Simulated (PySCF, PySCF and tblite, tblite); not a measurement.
**C5H12OSi: a path driven as ring inversion, and NMR exchange**

How fast is ring inversion in C5H12OSi (`C1COCC[SiH2]C1`), and when do the exchanging lines merge?

Computed with tblite 0.8.0 (tight binding) and PySCF 2.14.0 (DFT, with response routines of our own); each step states its level. Atoms count from 0 throughout.

### Step 1. The molecule as given

19 atoms, charge 0, multiplicity 1; geometry from: force field or distance geometry start.

Bonds of the start (Å): C0–C1 1.52, C0–C6 1.53, C0–H7 1.10, C0–H8 1.10, C1–H10 1.10, C1–H9 1.10, C1–O2 1.43, C3–C4 1.53, C3–H11 1.09, C3–H12 1.11, C4–H13 1.09, C4–H14 1.09, C4–Si5 1.88, C6–H17 1.09, C6–H18 1.11, O2–C3 1.41, Si5–C6 1.88, Si5–H15 1.50, Si5–H16 1.48.

### Step 2. GFN2-xTB relaxation, start minimum

What the job is given:

```
{"job": {"xc": "GFN2-xTB", "basis": "xTB", "kind": "relax"}, "charge": 0, "multiplicity": 1}
C     -1.740700     0.247700    -0.147100
C     -1.171700    -1.151400     0.029800
O     -0.166900    -1.388800    -0.953500
C      1.178200    -1.395000    -0.531100
C      1.631900    -0.213900     0.327800
Si     0.908600     1.449700    -0.148600
C     -0.882600     1.391800     0.408900
H     -2.718600     0.300700     0.357500
H     -1.918800     0.425700    -1.214100
H     -1.968100    -1.885200    -0.141300
H     -0.799300    -1.335200     1.053500
H      1.784900    -1.453300    -1.431000
H      1.357800    -2.335600     0.030900
H      1.368000    -0.398900     1.364500
H      2.724600    -0.154300     0.302100
H      1.615000     2.529300     0.607200
H      1.030700     1.714500    -1.599800
H     -1.358100     2.340000     0.163800
H     -0.884900     1.321500     1.513200
```

Run with:

```sh
OMP_NUM_THREADS=1 python ens_run.py task.json out
```

The driver reads the study from task.json and runs its stages one after another.

What it wrote:

```text
step      E/eV     max force
  0    -615.12597    0.904
  1    -615.16128    0.299
  2    -615.17319    0.218
  3    -615.18617    0.418
  4    -615.19798    0.490
  5    -615.20642    0.327
  6    -615.21184    0.158
  7    -615.21625    0.164
  8    -615.22064    0.202
  9    -615.22535    0.191
 10    -615.23046    0.175
 11    -615.23593    0.180
 12    -615.24213    0.225
 13    -615.24957    0.299
 14    -615.25714    0.255
 15    -615.26349    0.161
 16    -615.26869    0.184
 17    -615.27285    0.168
 18    -615.27673    0.148
 19    -615.28021    0.166
 20    -615.28261    0.105
 21    -615.28390    0.084
 22    -615.28470    0.072
 23    -615.28534    0.063
 24    -615.28591    0.056
 25    -615.28640    0.060
 26    -615.28688    0.054
 27    -615.28750    0.066
 28    -615.28835    0.081
 29    -615.28938    0.073
 30    -615.29038    0.065
 31    -615.29120    0.058
 32    -615.29183    0.046
 33    -615.29235    0.050
 34    -615.29280    0.050
 35    -615.29322    0.051
 36    -615.29363    0.044
 37    -615.29403    0.054
 38    -615.29435    0.042
 39    -615.29459    0.040
 40    -615.29480    0.041
 41    -615.29505    0.053
 42    -615.29530    0.054
 43    -615.29549    0.035
 44    -615.29563    0.026
 45    -615.29574    0.029
 46    -615.29587    0.032
 47    -615.29599    0.026
 48    -615.29610    0.022
 49    -615.29619    0.019
 50    -615.29628    0.023
 51    -615.29635    0.022
 52    -615.29642    0.021
 53    -615.29650    0.023
 54    -615.29658    0.027
 55    -615.29667    0.023
 56    -615.29674    0.018
 57    -615.29681    0.022
 58    -615.29689    0.027
 59    -615.29698    0.027
 60    -615.29705    0.018
 61    -615.29710    0.015
 62    -615.29715    0.021
 63    -615.29720    0.024
 64    -615.29724    0.018
 65    -615.29727    0.013
 66    -615.29730    0.013
 67    -615.29733    0.018
 68    -615.29736    0.018
 69    -615.29739    0.010
 70    -615.29741    0.009
 71    -615.29743    0.012
 72    -615.29745    0.013
 73    -615.29748    0.013
 74    -615.29750    0.007
 75    -615.29750    0.005
 76    -615.29751    0.004
 77    -615.29751    0.004
 78    -615.29751    0.003
 79    -615.29751    0.003
 80    -615.29752    0.004
 81    -615.29752    0.004
 82    -615.29752    0.003
```

It took 0.55 s on 1 thread of Arm Neoverse V1, shared host.

Relaxing gained 0.172 eV and moved the atoms by 0.18 Å on average (rms).

### Step 3. Relaxed scan, ring torsion 0 driven

What the job is given:

```
{"job": {"xc": "GFN2-xTB", "basis": "xTB", "coordinate": [["t", [6, 0, 1, 2], 1.0]], "kind": "drive"}, "charge": 0, "multiplicity": 1}
C     -1.825988     0.293203    -0.113361
C     -1.139448    -1.069348    -0.086324
O     -0.046158    -1.056218    -0.984820
C      1.215709    -1.383215    -0.438468
C      1.743412    -0.231809     0.409612
Si     0.856778     1.341101    -0.215453
C     -0.922813     1.372789     0.471910
H     -2.768288     0.232907     0.437040
H     -2.051588     0.529749    -1.154139
H     -1.838605    -1.853152    -0.409683
H     -0.807950    -1.302430     0.930875
H      1.856025    -1.530535    -1.311461
H      1.162631    -2.330560     0.116002
H      1.524331    -0.394637     1.465494
H      2.824858    -0.160158     0.322666
H      1.558200     2.490415     0.384352
H      0.903797     1.456125    -1.671455
H     -1.368381     2.349191     0.281996
H     -0.886327     1.255832     1.557755
```

What it wrote:

```text
point  coordinate     E/eV
  0    -54.600     -615.26319
  1    -41.400     -615.17960
  2    -27.900     -615.08108
  3    -13.900     -615.00866
  4      0.300     -615.00588
  5     14.000     -615.20054
  6     27.600     -615.26474
  7     40.800     -615.31262
  8     53.600     -615.31323
  9     66.200     -615.23569
```

Run time: 3 s. Hardware: 1 thread of Arm Neoverse V1, shared host.

The highest point is number 4, 5.9 kcal/mol above the first.

### Step 4. Relaxed scan, ring torsion 1 driven

What the job is given:

```
{"job": {"xc": "GFN2-xTB", "basis": "xTB", "coordinate": [["t", [0, 1, 2, 3], 1.0]], "kind": "drive"}, "charge": 0, "multiplicity": 1}
C     -1.500374     0.028787     0.485377
C     -1.215197    -0.974277    -0.632555
O      0.107175    -0.928725    -1.108579
C      1.115016    -1.350075    -0.202102
C      1.647296    -0.157342     0.587382
Si     0.901340     1.388996    -0.247724
C     -0.975539     1.410300     0.110635
H     -1.024876    -0.307074     1.409152
H     -2.579526     0.051684     0.658601
H     -1.827122    -0.734127    -1.506990
H     -1.463940    -1.993498    -0.299511
H      1.902557    -1.768648    -0.835313
H      0.732147    -2.150501     0.442998
H      1.353613    -0.211373     1.635255
H      2.734254    -0.138238     0.570411
H      1.498822     2.559597     0.422623
H      1.223245     1.455855    -1.670990
H     -1.518016     1.772311    -0.762614
H     -1.194915     2.102627     0.923511
```

What it wrote:

```text
point  coordinate     E/eV
  0     54.200     -615.29329
  1     40.900     -615.21860
  2     27.300     -615.11934
  3     13.400     -615.03333
  4     -0.700     -614.99062
  5    -14.800     -614.99233
  6    -28.600     -615.02341
  7    -42.100     -615.06178
  8    -55.300     -615.07082
  9    -68.400     -615.02464
 10    -82.500     -615.03369
 11    -96.400     -615.02909
 12   -109.700     -615.09586
 13   -123.200     -615.06389
```

Run time: 5 s. Hardware: 1 thread of Arm Neoverse V1, shared host.

The highest point is number 4, 7.0 kcal/mol above the first.

### Step 5. Relaxed scan, ring torsion 0 driven

What the job is given:

```
{"job": {"xc": "GFN2-xTB", "basis": "xTB", "coordinate": [["t", [6, 0, 1, 2], 1.0]], "kind": "drive"}, "charge": 0, "multiplicity": 1}
C     -1.477019    -0.143650    -0.544719
C     -1.024221    -1.277045     0.375791
O      0.260619    -1.088248     0.915088
C      1.340788    -1.135690    -0.004696
C      1.651436     0.264281    -0.526983
Si     0.619442     1.457177     0.548733
C     -1.223727     1.209822     0.109619
H     -2.539261    -0.282324    -0.762140
H     -0.935963    -0.201497    -1.491349
H     -1.075459    -2.239709    -0.155344
H     -1.680796    -1.324812     1.249466
H      1.121777    -1.850103    -0.807818
H      2.184267    -1.520833     0.575500
H      2.715472     0.475741    -0.454127
H      1.385965     0.363716    -1.579027
H      0.903879     1.300664     1.973055
H      0.997264     2.824402     0.143088
H     -1.557747     1.996445    -0.567056
H     -1.835373     1.291047     1.008065
```

What it wrote:

```text
point  coordinate     E/eV
  0    -33.900     -615.29092
  1    -19.600     -615.22715
  2     -5.300     -615.14750
  3      9.500     -615.11286
  4     23.900     -615.08245
  5     38.300     -615.06527
  6     52.400     -615.01783
  7     66.600     -614.93168
```

It took 2.7 s on 1 thread of Arm Neoverse V1, shared host.

The highest point is number 7, 8.3 kcal/mol above the first.

### Step 6. Relaxed scan, ring torsion 0 driven

What the job is given:

```
{"job": {"xc": "GFN2-xTB", "basis": "xTB", "coordinate": [["t", [6, 0, 1, 2], 1.0]], "kind": "drive"}, "charge": 0, "multiplicity": 1}
C     -1.476040    -0.150149    -0.554168
C     -1.024851    -1.278938     0.372879
O      0.254910    -1.082307     0.921487
C      1.342812    -1.129596     0.010780
C      1.651396     0.269044    -0.516337
Si     0.607847     1.461912     0.548122
C     -1.231308     1.206377     0.097144
H     -2.536512    -0.293085    -0.777742
H     -0.928888    -0.209490    -1.497256
H     -1.066888    -2.243197    -0.156148
H     -1.687913    -1.328376     1.241652
H      1.133957    -1.849423    -0.790176
H      2.183558    -1.507586     0.599694
H      2.714117     0.484665    -0.437189
H      1.393061     0.362689    -1.570729
H      0.885514     1.310691     1.974284
H      0.982459     2.829709     0.141367
H     -1.562904     1.989220    -0.585038
H     -1.849064     1.289105     0.991291
```

What it wrote:

```text
point  coordinate     E/eV
  0    -33.800     -615.29050
  1    -19.500     -615.22665
  2     -5.200     -615.14718
  3      9.600     -615.11265
  4     24.000     -615.08245
  5     38.400     -615.06525
  6     52.400     -615.01779
  7     66.600     -614.93170
```

Run time: 2.7 s. Hardware: 1 thread of Arm Neoverse V1, shared host.

The highest point is number 7, 8.3 kcal/mol above the first.

### Step 7. Nudged elastic band, leg 1

What the job is given:

```
{"job": {"xc": "GFN2-xTB", "basis": "xTB", "kind": "neb"}, "charge": 0, "multiplicity": 1}
C     -1.825988     0.293203    -0.113361
C     -1.139448    -1.069348    -0.086324
O     -0.046158    -1.056218    -0.984820
C      1.215709    -1.383215    -0.438468
C      1.743412    -0.231809     0.409612
Si     0.856778     1.341101    -0.215453
C     -0.922813     1.372789     0.471910
H     -2.768288     0.232907     0.437040
H     -2.051588     0.529749    -1.154139
H     -1.838605    -1.853152    -0.409683
H     -0.807950    -1.302430     0.930875
H      1.856025    -1.530535    -1.311461
H      1.162631    -2.330560     0.116002
H      1.524331    -0.394637     1.465494
H      2.824858    -0.160158     0.322666
H      1.558200     2.490415     0.384352
H      0.903797     1.456125    -1.671455
H     -1.368381     2.349191     0.281996
H     -0.886327     1.255832     1.557755
```

What it wrote:

```text
image   E - E0 / eV
  0       0.0000
  1       0.2739
  2       0.2201
  3       0.0556
  4      -0.0044
  5      -0.0169
  6      -0.0238
```

It took 2.6 s on 1 thread of Arm Neoverse V1, shared host; peak memory 0.2 GiB.

The highest point is number 1, 6.3 kcal/mol above the first.

### Step 8. Saddle search, leg 1

What the job is given:

```
{"job": {"xc": "GFN2-xTB", "basis": "xTB", "kind": "saddle"}, "charge": 0, "multiplicity": 1}
C     -1.814547     0.202473     0.157526
C     -1.175960    -1.095398    -0.394257
O      0.073399    -0.929194    -1.016950
C      1.218848    -1.353019    -0.291446
C      1.776148    -0.175315     0.491220
Si     0.902724     1.325246    -0.297349
C     -0.879002     1.398173     0.378180
H     -2.300264    -0.054836     1.101152
H     -2.602252     0.502307    -0.532827
H     -1.843985    -1.505823    -1.162471
H     -1.092354    -1.840823     0.404939
H      1.932406    -1.680356    -1.052694
H      0.970596    -2.214047     0.341104
H      1.531502    -0.252029     1.550114
H      2.858539    -0.126671     0.415502
H      1.560257     2.526467     0.259417
H      1.032155     1.393407    -1.749888
H     -1.347870     2.283488    -0.049664
H     -0.800341     1.595949     1.448392
```

What it wrote:

```text
step      E/eV     max force
  0    -615.02358   0.0633
  1    -615.01202   0.0838
  2    -615.00563   0.1702
  3    -615.00971   0.0402
  4    -615.00806   0.0487
  5    -615.00885   0.0576
  6    -615.01212   0.0197
  7    -615.01643   0.0422
  8    -615.02090   0.0467
  9    -615.02532   0.0514
 10    -615.02952   0.0547
 11    -615.03356   0.0287
 12    -615.03743   0.0750
 13    -615.03542   0.0121
 14    -615.03768   0.0250
 15    -615.03967   0.0262
 16    -615.04139   0.0148
 17    -615.04303   0.0418
 18    -615.04219   0.0067
 19    -615.04311   0.0140
 20    -615.04383   0.0152
 21    -615.04436   0.0081
 22    -615.04470   0.0237
 23    -615.04456   0.0030
lowest wavenumbers (cm-1): -166.9 55.5 169.8 210.7 308.3 388.6
```

It took 8.6 s on 1 thread of Arm Neoverse V1, shared host; peak memory 0.2 GiB.

Point group C1; 1 imaginary mode, 167i cm⁻¹, carried by C0, H7, H8, C6. Steps downhill from it reached both ends.

### Step 9. Nudged elastic band, leg 2

What the job is given:

```
{"job": {"xc": "GFN2-xTB", "basis": "xTB", "kind": "neb"}, "charge": 0, "multiplicity": 1}
C     -1.500374     0.028787     0.485377
C     -1.215197    -0.974277    -0.632555
O      0.107175    -0.928725    -1.108579
C      1.115016    -1.350075    -0.202102
C      1.647296    -0.157342     0.587382
Si     0.901340     1.388996    -0.247724
C     -0.975539     1.410300     0.110635
H     -1.024876    -0.307074     1.409152
H     -2.579526     0.051684     0.658601
H     -1.827122    -0.734127    -1.506990
H     -1.463940    -1.993498    -0.299511
H      1.902557    -1.768648    -0.835313
H      0.732147    -2.150501     0.442998
H      1.353613    -0.211373     1.635255
H      2.734254    -0.138238     0.570411
H      1.498822     2.559597     0.422623
H      1.223245     1.455855    -1.670990
H     -1.518016     1.772311    -0.762614
H     -1.194915     2.102627     0.923511
```

What it wrote:

```text
image   E - E0 / eV
  0       0.0000
  1       0.0423
  2       0.1617
  3       0.3349
  4       0.2621
  5       0.2286
  6       0.1904
```

It took 2 s on 1 thread of Arm Neoverse V1, shared host; peak memory 0.2 GiB.

The highest point is number 3, 7.7 kcal/mol above the first.

### Step 10. Saddle search, leg 2

What the job is given:

```
{"job": {"xc": "GFN2-xTB", "basis": "xTB", "kind": "saddle"}, "charge": 0, "multiplicity": 1}
C     -1.577144    -0.126911     0.306508
C     -1.075137    -0.939956    -0.884709
O      0.158730    -1.640701    -0.755661
C      1.029852    -1.379440     0.316416
C      1.832263    -0.076703     0.226557
Si     0.804556     1.463011    -0.219906
C     -1.007454     1.293863     0.356481
H     -1.356725    -0.657419     1.233895
H     -2.667096    -0.075006     0.231803
H     -1.000877    -0.275640    -1.757536
H     -1.807870    -1.721121    -1.125664
H      1.717827    -2.231831     0.292792
H      0.500870    -1.415818     1.277604
H      2.334961     0.063833     1.184046
H      2.615668    -0.196822    -0.521217
H      1.395220     2.639684     0.430739
H      0.842599     1.656332    -1.676582
H     -1.617128     1.934787    -0.283760
H     -1.123114     1.685857     1.368192
```

What it wrote:

```text
step      E/eV     max force
  0    -614.98643   0.0269
  1    -614.98681   0.0829
  2    -614.98679   0.0205
  3    -614.98699   0.0286
  4    -614.98702   0.0024
lowest wavenumbers (cm-1): -138.3 90.1 158.2 253.0 324.2 354.0
```

Wall time 2.5 s (1 thread of Arm Neoverse V1, shared host); peak memory 0.2 GiB.

Point group C1; 1 imaginary mode, 138i cm⁻¹, carried by O2, C4, C1, H9. It was not shown to link both ends.

### Step 11. Saddle search, leg 2

What the job is given:

```
{"job": {"xc": "GFN2-xTB", "basis": "xTB", "kind": "saddle"}, "charge": 0, "multiplicity": 1}
C     -1.559302    -0.129895     0.336649
C     -1.101861    -0.926375    -0.880808
O      0.191826    -1.524445    -0.865811
C      1.047934    -1.377224     0.241354
C      1.839528    -0.066675     0.275459
Si     0.806603     1.457644    -0.208530
C     -1.007928     1.297351     0.360067
H     -1.288378    -0.654961     1.252776
H     -2.651370    -0.095392     0.307679
H     -1.145161    -0.277206    -1.763814
H     -1.803184    -1.757430    -1.044385
H      1.738411    -2.223772     0.147382
H      0.506277    -1.506240     1.186746
H      2.274278     0.040931     1.269542
H      2.674559    -0.141438    -0.421607
H      1.384466     2.655956     0.412586
H      0.848074     1.603578    -1.669104
H     -1.620561     1.916184    -0.298532
H     -1.134210     1.709407     1.362352
```

What it wrote:

```text
step      E/eV     max force
  0    -614.99062   0.1453
  1    -614.98736   0.0771
  2    -614.98672   0.0833
  3    -614.98668   0.0642
  4    -614.98702   0.0042
  5    -614.98702   0.0035
lowest wavenumbers (cm-1): -138.2 90.4 158.4 253.1 324.4 353.9
```

Run time: 2.6 s. Hardware: 1 thread of Arm Neoverse V1, shared host; peak memory 0.2 GiB.

Point group C1; 1 imaginary mode, 138i cm⁻¹, carried by O2, C4, C1, H9. It was not shown to link both ends.

### Step 12. Nudged elastic band, leg 3

What the job is given:

```
{"job": {"xc": "GFN2-xTB", "basis": "xTB", "kind": "neb"}, "charge": 0, "multiplicity": 1}
C     -1.607390    -0.091121     0.299332
C     -1.018070    -1.103674    -0.692053
O      0.016858    -1.926413    -0.198834
C      1.119754    -1.311198     0.430882
C      1.692172    -0.085898    -0.284876
Si     0.786737     1.522597     0.187699
C     -1.103997     1.329027     0.039912
H     -1.364285    -0.404622     1.315639
H     -2.696492    -0.106241     0.209624
H     -0.683027    -0.569855    -1.594342
H     -1.781100    -1.825753    -0.996627
H      1.865353    -2.112179     0.471290
H      0.865580    -1.044537     1.469411
H      2.739463     0.007323     0.004300
H      1.688819    -0.271187    -1.359225
H      1.124542     1.810813     1.590150
H      1.240525     2.613663    -0.681881
H     -1.431643     1.628680    -0.958020
H     -1.594452     2.011395     0.736316
```

What it wrote:

```text
image   E - E0 / eV
  0       0.0000
  1       0.0344
  2       0.0603
  3       0.0977
  4       0.1011
  5       0.0650
  6       0.0423
```

It took 1.8 s on 1 thread of Arm Neoverse V1, shared host; peak memory 0.2 GiB.

The highest point is number 4, 2.3 kcal/mol above the first.

### Step 13. Saddle search, leg 3

What the job is given:

```
{"job": {"xc": "GFN2-xTB", "basis": "xTB", "kind": "saddle"}, "charge": 0, "multiplicity": 1}
C     -1.763831    -0.046488    -0.027308
C     -0.899891    -1.102339    -0.726493
O     -0.018966    -1.854779     0.070101
C      1.134693    -1.231229     0.605195
C      1.735566    -0.104998    -0.232287
Si     0.731446     1.515085    -0.119526
C     -1.021485     1.169467     0.547082
H     -2.338718    -0.532886     0.763202
H     -2.473388     0.294436    -0.784931
H     -0.368504    -0.628334    -1.562686
H     -1.566728    -1.865650    -1.143874
H      1.855227    -2.053635     0.698435
H      0.919997    -0.862080     1.619758
H      2.748875     0.065073     0.129721
H      1.836481    -0.446896    -1.263341
H      1.386476     2.404103     0.852034
H      0.686534     2.158337    -1.438350
H     -1.636212     2.056182     0.381873
H     -0.947574     1.066629     1.631396
```

What it wrote:

```text
step      E/eV     max force
  0    -615.02983   0.0633
  1    -615.04768   0.0857
  2    -615.05695   0.1856
  3    -615.05285   0.0481
  4    -615.05986   0.0531
  5    -615.06478   0.0486
  6    -615.06744   0.0483
  7    -615.06519   0.0878
  8    -615.06157   0.0532
  9    -615.05647   0.0516
 10    -615.05124   0.0899
 11    -615.04654   0.0268
 12    -615.04163   0.0635
 13    -615.04295   0.0287
 14    -615.03937   0.0442
 15    -615.03635   0.0461
 16    -615.03450   0.0317
 17    -615.03227   0.0876
 18    -615.03382   0.0166
 19    -615.03279   0.0287
 20    -615.03228   0.0318
 21    -615.03228   0.0042
 22    -615.03228   0.0000
lowest wavenumbers (cm-1): -105.5 139.9 176.1 232.5 295.4 345.5
```

Run time: 8 s. Hardware: 1 thread of Arm Neoverse V1, shared host; peak memory 0.2 GiB.

Point group C1; 1 imaginary mode, 106i cm⁻¹, carried by O2, C3, H12, H11. It was not shown to link both ends.

### Step 14. Saddle search, leg 3

What the job is given:

```
{"job": {"xc": "GFN2-xTB", "basis": "xTB", "kind": "saddle"}, "charge": 0, "multiplicity": 1}
C     -1.708385    -0.125440     0.162488
C     -0.900872    -0.998624    -0.804908
O     -0.021146    -1.880818    -0.152682
C      1.084641    -1.318080     0.526576
C      1.761270    -0.129567    -0.149383
Si     0.744869     1.489411    -0.102443
C     -1.079271     1.253031     0.428051
H     -1.799493    -0.682315     1.096593
H     -2.715722     0.004603    -0.234497
H     -0.383071    -0.378691    -1.547108
H     -1.574813    -1.673358    -1.344148
H      1.785677    -2.155226     0.620157
H      0.780067    -1.023701     1.545266
H      2.710427     0.021791     0.363904
H      2.011021    -0.401635    -1.175493
H      1.369087     2.425634     0.841344
H      0.780878     2.067030    -1.455130
H     -1.657192     2.010064    -0.104862
H     -1.187971     1.495891     1.486275
```

What it wrote:

```text
step      E/eV     max force
  0    -615.02464   0.3993
  1    -615.05697   0.2034
  2    -615.06869   0.2385
  3    -615.07116   0.1459
  4    -615.07310   0.0368
  5    -615.07317   0.0422
  6    -615.07333   0.0055
  7    -615.07333   0.0020
lowest wavenumbers (cm-1): -56.4 109.7 238.2 266.2 287.2 382.1
```

Wall time 3.5 s (1 thread of Arm Neoverse V1, shared host); peak memory 0.2 GiB.

Point group C1; 1 imaginary mode, 56i cm⁻¹, carried by C6, H18, H17, Si5. Steps downhill from it reached both ends.

[end of part 1 of 4]
